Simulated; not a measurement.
I need energies of removing a hydrogen of C₂H₆FNSi, SMILES C=C(F)[SiH2]N. Use the DFT code, driven from Python. Settings (for the species named): B3LYP, 6-31G* basis, multiplicity 1.

| atom | x (Å) | y (Å) | z (Å) |
| --- | --- | --- | --- |
| C | 1.2187 | 1.2063 | 0.9010 |
| C | 0.8069 | 0.0325 | 0.4581 |
| F | 1.7707 | -0.8467 | 0.1830 |
| Si | -0.8386 | -0.5266 | 0.1636 |
| N | -1.1525 | -0.7766 | -1.5192 |
| H | 0.4483 | 2.0448 | 1.1174 |
| H | 2.2481 | 1.4906 | 1.0258 |
| H | -1.1373 | -1.8154 | 0.8223 |
| H | -1.8844 | 0.5048 | 0.6411 |
| H | -0.4837 | -1.4620 | -1.8040 |
| H | -0.9307 | 0.0912 | -1.9685 |

`c2h6fnsi.py`
```python
import dft as az

BASIS = "6-31G*"
FUNCTIONAL = "b3lyp"


def energy(molecule, charge=0, unpaired=0):
    calc = (
        molecule.calculation()
        .basis(gaussian=BASIS)
        .functional(FUNCTIONAL)
        .accuracy("medium")
        .scf(lower_state_search="light")
    )
    if charge:
        calc = calc.charge(charge)
    if unpaired:
        calc = calc.spin("collinear", total=unpaired)
    report = calc.run().report
    if report["published_state_doubts"]:
        print("  doubts:", report["published_state_doubts"])
    return report["free_energy_ev"]

def without(molecule, index):
    rest = az.Crystal.molecule()
    for i, site in enumerate(molecule.cartesian_sites):
        if i != index:
            rest = rest.atom(site.symbol, site.position_ang)
    return rest

system = (
    az.Crystal.molecule()
    .atom("C", (1.2187, 1.2063, 0.901))
    .atom("C", (0.8069, 0.0325, 0.4581))
    .atom("F", (1.7707, -0.8467, 0.183))
    .atom("Si", (-0.8386, -0.5266, 0.1636))
    .atom("N", (-1.1525, -0.7766, -1.5192))
    .atom("H", (0.4483, 2.0448, 1.1174))
    .atom("H", (2.2481, 1.4906, 1.0258))
    .atom("H", (-1.1373, -1.8154, 0.8223))
    .atom("H", (-1.8844, 0.5048, 0.6411))
    .atom("H", (-0.4837, -1.462, -1.804))
    .atom("H", (-0.9307, 0.0912, -1.9685))
)

whole = energy(system, 0)
hydrogen = energy(az.Crystal.molecule().atom("H", (0, 0, 0)), 0, 1)
print(f"E(molecule) = {whole:.5f} eV, E(H) = {hydrogen:.5f} eV")
for index in [6, 8, 10]:
    radical = energy(without(system, index), 0, 1)
    print(f"H{index}: homolysis {96.485332 * (radical + hydrogen - whole):.1f} kJ/mol")
```

Output of `python c2h6fnsi.py`:
```text
E(molecule) = -14255.42613 eV, E(H) = -13.61312 eV
H6: homolysis 505.3 kJ/mol
H8: homolysis 405.0 kJ/mol
H10: homolysis 461.6 kJ/mol
```

Notes:
- The settings weren't tested for convergence.
- The geometry is a force-field or estimated start, not a minimum of this method, and the basis set is short of its limit. All parts are taken at fixed geometry, without zero-point energy.
- b3lyp holds the VWN-RPA fit, as in Gaussian; the form of ORCA and Turbomole is b3lyp5.
- Wall time of the script: 21 s on 1 thread of Arm Neoverse V2, on a shared host, peak memory 0.29 GiB.
